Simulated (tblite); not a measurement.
**BSnH3F2 (SMILES F[B](F)[SnH3]): GFN2-xTB**

Aim: the electronic atomisation energy of BSnH3F2 at GFN2-xTB, from 5 runs. 

The results are computed with tblite 0.8.0.

20 further runs of the same task are left out: 20 set aside as unsound or not needed.

**1. The molecule**

BSnH3F2 has 7 atoms, charge 0, and is taken as a singlet. SMILES: `F[B](F)[SnH3]`. The shape comes from GFN2-xTB, which is rough for such elements, and wasn't checked as a minimum.

Bond lengths: F1–B2 1.310 Å, B2–F3 1.310 Å, B2–Sn4 2.237 Å, Sn4–H5 1.648 Å, Sn4–H6 1.650 Å, Sn4–H7 1.651 Å. Angles: F1–B2–F3 113.1°, F1–B2–Sn4 123.6°, F3–B2–Sn4 123.3°, B2–Sn4–H5 113.5°, B2–Sn4–H6 113.1°, B2–Sn4–H7 113.1°, H5–Sn4–H6 105.9°, H5–Sn4–H7 105.9°, H6–Sn4–H7 104.7°.

**2. Energy and gradient at GFN2-xTB**

File geom.xyz:

```xyz
7
start geometry
F      1.487500    -1.737550     0.528230
B      0.309450    -1.169010     0.601290
F     -0.546210    -1.851310     1.321280
Sn    -0.194500     0.767610    -0.398300
H      1.058040     1.409860    -1.256300
H     -0.662360     1.940660     0.663840
H     -1.451920     0.639730    -1.460040
```

File script.py:

```python
import json
import numpy as np
from tblite.interface import Calculator
from tblite.interface import symbols_to_numbers

symbols = list(map(str, np.loadtxt("geom.xyz", skiprows=2, usecols=0, dtype=str, ndmin=1)))
numbers = np.array(symbols_to_numbers(symbols))
positions = np.loadtxt("geom.xyz", skiprows=2, usecols=(1, 2, 3), ndmin=2) / 0.529177210903

calc = Calculator("GFN2-xTB", numbers, positions, charge=0, uhf=0)
calc.set("accuracy", 0.1)
calc.add("spin-polarization", 1.0)
res = calc.singlepoint()

print(f"total energy: {res.get('energy'):.8f} Eh")
eps = np.atleast_2d(res.get("orbital-energies")) * 27.211386
occ = np.atleast_2d(res.get("orbital-occupations"))
filled = occ.sum(axis=0) if eps.shape[0] == 1 else occ[0]
homo = np.nonzero(filled > 0.5)[0].max()
print("  MO   occupation   energy/eV")
for i in range(max(0, homo - 4), min(eps.shape[1], homo + 5)):
    print(f"{i + 1:4d} {filled[i]:10.4f} {eps[0, i]:12.4f}")
mu = res.get("dipole") * 2.541746
print(f"dipole: {np.linalg.norm(mu):.4f} D, components " + " ".join(f"{c:.4f}" for c in mu))
q = res.get("charges")
g = res.get("gradient")
print("atom     charge      dE/dx        dE/dy        dE/dz   (Eh/bohr)")
for i, s in enumerate(symbols):
    print(f"{s:<2}{i + 1:<3} {q[i]:9.4f} {g[i, 0]:12.7f} {g[i, 1]:12.7f} {g[i, 2]:12.7f}")
print(f"gradient norm {np.linalg.norm(g):.6f} Eh/bohr")
out = {k: np.asarray(res.get(k)).tolist() for k in ("energy", "gradient", "charges", "dipole", "orbital-energies", "orbital-occupations")}
out.update(symbols=symbols, positions=(positions * 0.529177210903).tolist())
json.dump(out, open("results.json", "w"))
```

Run with:

```console
$ python script.py
```

What it wrote:

```text
------------------------------------------------------------
  cycle        total energy    energy error   density error
------------------------------------------------------------
      1     -14.15571361174  -1.4205381E+01   1.7719943E-01
      2     -14.32662546016  -1.7091185E-01   2.4946903E-01
      3     -14.37205212942  -4.5426669E-02   1.8981385E-01
      4     -14.35838451565   1.3667614E-02   1.2268986E-01
      5     -14.38159083434  -2.3206319E-02   6.7419592E-02
      6     -14.39192846303  -1.0337629E-02   9.3014312E-03
      7     -14.39201083533  -8.2372294E-05   6.0023457E-03
      8     -14.39209503109  -8.4195760E-05   5.4401355E-04
      9     -14.39209611911  -1.0880207E-06   3.7429062E-04
     10     -14.39209630567  -1.8656250E-07   2.0114474E-04
     11     -14.39209640275  -9.7085383E-08   3.4478329E-05
     12     -14.39209640702  -4.2667949E-09   5.2543190E-06
     13     -14.39209640712  -9.9536379E-11   2.3122736E-06
     14     -14.39209640713  -1.1887380E-11   3.4163970E-07
------------------------------------------------------------

 total:                                   0.008 sec
total energy: -14.39209641 Eh
  MO   occupation   energy/eV
   8     1.0000     -14.5925
   9     1.0000     -14.3423
  10     1.0000     -12.4792
  11     1.0000     -12.4625
  12     1.0000     -11.8300
  13     0.0000      -7.4686
  14     0.0000      -4.2640
  15     0.0000      -3.8128
  16     0.0000      -3.5419
dipole: 0.1078 D, components 0.0427 -0.0904 0.0404
atom     charge      dE/dx        dE/dy        dE/dz   (Eh/bohr)
F 1     -0.2442    0.0000350   -0.0000321    0.0000065
B 2      0.5006   -0.0000233   -0.0000026    0.0000137
F 3     -0.2445    0.0000208    0.0000349   -0.0000293
Sn4     -0.0719    0.0000245    0.0000460    0.0000881
H 5      0.0210   -0.0000010   -0.0000145    0.0000159
H 6      0.0196    0.0000110   -0.0000384   -0.0000492
H 7      0.0195   -0.0000670    0.0000067   -0.0000457
gradient norm 0.000165 Eh/bohr
```

It took 0.23 s on 1 thread of Intel Xeon at 2.70GHz, shared host.

**3. The B atom: a single-point energy at GFN2-xTB**

File script.py:

```python
"""GFN2-xTB single point with ASE"""
import json
import numpy as np
from ase import Atoms
from ase.units import Bohr
from tblite.ase import TBLite
from ase.units import kJ, mol as mol_
from ase.units import Debye

system = Atoms(["B"], positions=Bohr * np.array([
    [0.000000, 0.000000, 0.000000],
]))
start = system.get_positions()

system.calc = TBLite(
    method="GFN2-xTB",
    multiplicity=2,
    accuracy=0.1,
    spin_polarization=1.0,
)
print(f"E: {system.get_potential_energy() / (kJ / mol_):.6f} kJ/mol")
print(f"Dipole: {np.linalg.norm(system.get_dipole_moment()) / Debye:.4f} D")
for a, q in zip(system, system.get_charges()):
    print(f"{a.symbol}{a.index + 1} {q:+.4f}")
json.dump(dict(energy=system.get_potential_energy(), forces=system.get_forces().tolist(), dipole=system.get_dipole_moment().tolist(), charges=system.get_charges().tolist(),
               symbols=system.get_chemical_symbols(), start=start.tolist(), final=system.positions.tolist()), open("results.json", "w"))
```

Run the same way, it converges to -0.96222 Eh (log not shown).

**4. The F atom: the energy at GFN2-xTB**

File calc.py:

```python
import json
import numpy as np
from ase import Atom, Atoms
from tblite.ase import TBLite
from ase.units import kJ, mol as mol_
from ase.units import Debye

molecule = Atoms([
    Atom("F", (0.000000, 0.000000, 0.000000)),
])
start = molecule.get_positions()

molecule.calc = TBLite(
    method="GFN2-xTB",
    charge=0,
    multiplicity=2,
    accuracy=0.1,
    spin_polarization=1.0,
)
print(f"Energy: {molecule.get_potential_energy() / (kJ / mol_):.6f} kJ/mol")
print(f"Dipole: {np.linalg.norm(molecule.get_dipole_moment()) / Debye:.4f} D")
for a, q in zip(molecule, molecule.get_charges()):
    print(f"{a.symbol}{a.index + 1} {q:+.4f}")
json.dump(dict(energy=molecule.get_potential_energy(), forces=molecule.get_forces().tolist(), dipole=molecule.get_dipole_moment().tolist(), charges=molecule.get_charges().tolist(),
               symbols=molecule.get_chemical_symbols(), start=start.tolist(), final=molecule.positions.tolist()), open("results.json", "w"))
```

Run the same way, it converges to -4.63430 Eh (log not shown).

**5. The H atom: the energy at GFN2-xTB**

File xtb_job.py:

```python
import json
import numpy as np
from ase import Atoms
from ase.units import Bohr
from tblite.ase import TBLite
from ase.units import Debye

molecule = Atoms(["H"], positions=Bohr * np.array([
    [0.000000, 0.000000, 0.000000],
]))
start = molecule.get_positions()

molecule.calc = TBLite(
    method="GFN2-xTB",
    charge=0,
    multiplicity=2,
    accuracy=0.1,
    spin_polarization=1.0,
    verbosity=0,
)
print(f"E: {molecule.get_potential_energy():.6f} eV")
print(f"Dipole: {np.linalg.norm(molecule.get_dipole_moment()) / Debye:.4f} D")
for a, q in zip(molecule, molecule.get_charges()):
    print(f"{a.symbol}{a.index + 1} {q:+.4f}")
json.dump(dict(energy=molecule.get_potential_energy(), forces=molecule.get_forces().tolist(), dipole=molecule.get_dipole_moment().tolist(), charges=molecule.get_charges().tolist(),
               symbols=molecule.get_chemical_symbols(), start=start.tolist(), final=molecule.positions.tolist()), open("results.json", "w"))
```

Run the same way, it converges to -0.42930 Eh (log not shown).

**6. The Sn atom: the energy at GFN2-xTB**

File geom.xyz:

```xyz
1

Sn     0.000000     0.000000     0.000000
```

File script.py:

```python
# GFN2-xTB single point with ASE
import json
import numpy as np
from ase.io import read
from tblite.ase import TBLite
from ase.units import kJ, mol as mol_
from ase.units import Debye

atoms = read("geom.xyz")
start = atoms.get_positions()

atoms.calc = TBLite(
    method="GFN2-xTB",
    charge=0,
    multiplicity=3,
    accuracy=0.1,
    spin_polarization=1.0,
)
print(f"E: {atoms.get_potential_energy() / (kJ / mol_):.6f} kJ/mol")
print(f"Dipole: {np.linalg.norm(atoms.get_dipole_moment()) / Debye:.4f} D")
print("Charges:", np.round(atoms.get_charges(), 4))
json.dump(dict(energy=atoms.get_potential_energy(), forces=atoms.get_forces().tolist(), dipole=atoms.get_dipole_moment().tolist(), charges=atoms.get_charges().tolist(),
               symbols=atoms.get_chemical_symbols(), start=start.tolist(), final=atoms.positions.tolist()), open("results.json", "w"))
```

Run the same way, it converges to -2.03443 Eh (log not shown).

**7. What came out**

At GFN2-xTB:

| quantity | value |
| --- | --- |
| molecule: total energy | -14.39210 Eh |
| molecule: dipole moment | 0.11 D |
| molecule: HOMO energy | -11.83 eV |
| molecule: LUMO energy | -7.47 eV |
| molecule: HOMO–LUMO gap | 4.36 eV |
| molecule: largest force on an atom | 0.005 eV/Å |
| B atom: total energy | -0.96222 Eh |
| B atom: dipole moment | 0.00 D |
| B atom: largest force on an atom | 0.000 eV/Å |
| F atom: total energy | -4.63430 Eh |
| F atom: dipole moment | 0.00 D |
| F atom: largest force on an atom | 0.000 eV/Å |
| H atom: total energy | -0.42930 Eh |
| H atom: dipole moment | 0.00 D |
| H atom: largest force on an atom | 0.000 eV/Å |
| Sn atom: total energy | -2.03443 Eh |
| Sn atom: dipole moment | 0.00 D |
| Sn atom: largest force on an atom | 0.000 eV/Å |
| electronic atomisation energy | 22.829 eV |

**Reading.** Taking the molecule apart into free atoms costs 22.83 eV (2203 kJ/mol), before zero-point energy and without spin-orbit coupling. Tight-binding and semi-empirical models aren't fitted to free atoms, so this value can be far from the true one.
